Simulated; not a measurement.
A first try at a polarisability from point charges of CH6SiSn, SMILES [CH2]1[SiH2][SnH2]1, using the program, Python API.

`field_ch6sisn.py`
```python
"""Dipole of CH6SiSn in the field of point charges."""

from dataclasses import dataclass

import dft as az
import numpy as np


@dataclass
class RunConfig:
    ecut: str = "def2-SVP"
    xc: str = "PBE0"
    dispersion: str = "d4"


opts = RunConfig()


def main() -> None:
    geometry_ang = [
        ("C", [-0.7707, 0.0656, -0.6997]),
        ("Si", [0.79, 0.8858, -0.3611]),
        ("Sn", [-0.2433, -1.069, 0.949]),
        ("H", [-0.7669, -0.4387, -1.6725]),
        ("H", [-1.6825, 0.7647, -0.5185]),
        ("H", [0.6998, 2.197, 0.3331]),
        ("H", [1.8945, 0.4929, -1.2785]),
        ("H", [0.7947, -2.4762, 0.6308]),
        ("H", [-0.6271, -0.4682, 2.6004]),
    ]
    system = az.Crystal.molecule()
    for symbol, xyz in geometry_ang:
        system = system.atom(symbol, xyz)

    setup = (
        system.calculation()
        .basis(opts.ecut)
        .functional(opts.xc, dispersion=opts.dispersion)
        .forces()
    )
    # charges +q and -q at -R and +R make a nearly even field 2 k q / R^2 at the centre
    centre = np.mean([site.position_ang for site in system.cartesian_sites], axis=0)
    field = 2 * 14.399645 * 3.0 / 40.0 ** 2


    def dipole(axis, sign):
        arm = 40.0 * np.eye(3)[axis]
        pair = [{"charge": sign * 3.0, "position_ang": (centre - arm).tolist()}, {"charge": -sign * 3.0, "position_ang": (centre + arm).tolist()}]
        deck = setup.input().set(az.key.basis.gaussian.point_charges, pair)
        return np.array(az.Session.from_dict(deck).plan().execute().report["charge_distribution"]["dipole_moment_e_ang"])


    print(f"field {field:.4f} V/A")
    alpha = np.array([(dipole(axis, 1) - dipole(axis, -1)) / (2 * field) * 14.399645 for axis in range(3)])
    print("polarisability tensor (A^3)")
    print(np.array2string(alpha, precision=3, suppress_small=True))
    print(f"mean {np.trace(alpha) / 3:.3f} A^3 = {np.trace(alpha) / 3 / 0.14818471:.2f} bohr^3")


if __name__ == "__main__":
    main()
```

```console
$ python field_ch6sisn.py
Traceback (most recent call last):
  File "field_ch6sisn.py", line 61, in <module>
    main()
    ~~~~^^
  File "field_ch6sisn.py", line 37, in main
    .basis(opts.ecut)
     ~~~~~^^^^^^^^^^^
  ...
dft.errors.InputError: .basis: cutoff (an energy: a number in eV, or e.g. 30 * az.Ry) is a number, got 'def2-SVP'
$ echo $?
1
```
(Library frames cut from the traceback.)

Why does it end like this?

The fault: the basis name must go under gaussian=. The correction:

```diff
--- before
+++ after
@@ -10,3 +10,3 @@
 class RunConfig:
-    ecut: str = "def2-SVP"
+    basis_set: str = "def2-SVP"
     xc: str = "PBE0"
@@ -36,3 +36,3 @@
         system.calculation()
-        .basis(opts.ecut)
+        .basis(gaussian=opts.basis_set)
         .functional(opts.xc, dispersion=opts.dispersion)
```

The mended script runs so:

```console
$ python field_ch6sisn.py
field 0.0540 V/A
polarisability tensor (A^3)
[[10.734  2.083 -1.92 ]
 [ 2.08  14.38  -2.812]
 [-1.925 -2.808 11.893]]
mean 12.336 A^3 = 83.25 bohr^3
```

Notes:
- The geometry is a force-field or estimated start, not a minimum of this method, and the basis set is short of its limit. The field of two point charges is only nearly even.
- def2 sets replace the cores of elements past krypton by effective core potentials.
- Without diffuse functions polarisabilities are unreliable, as a rule too low, and they change with the bond lengths of this unrelaxed start.
- It ran for 32 s on 1 thread of Intel(R) Xeon(R) Platinum 8375C CPU @ 2.90GHz (Ice Lake), with other jobs on the host, peak memory 0.25 GiB.

(Lines on the test bed's own set-up are left out of the output.)
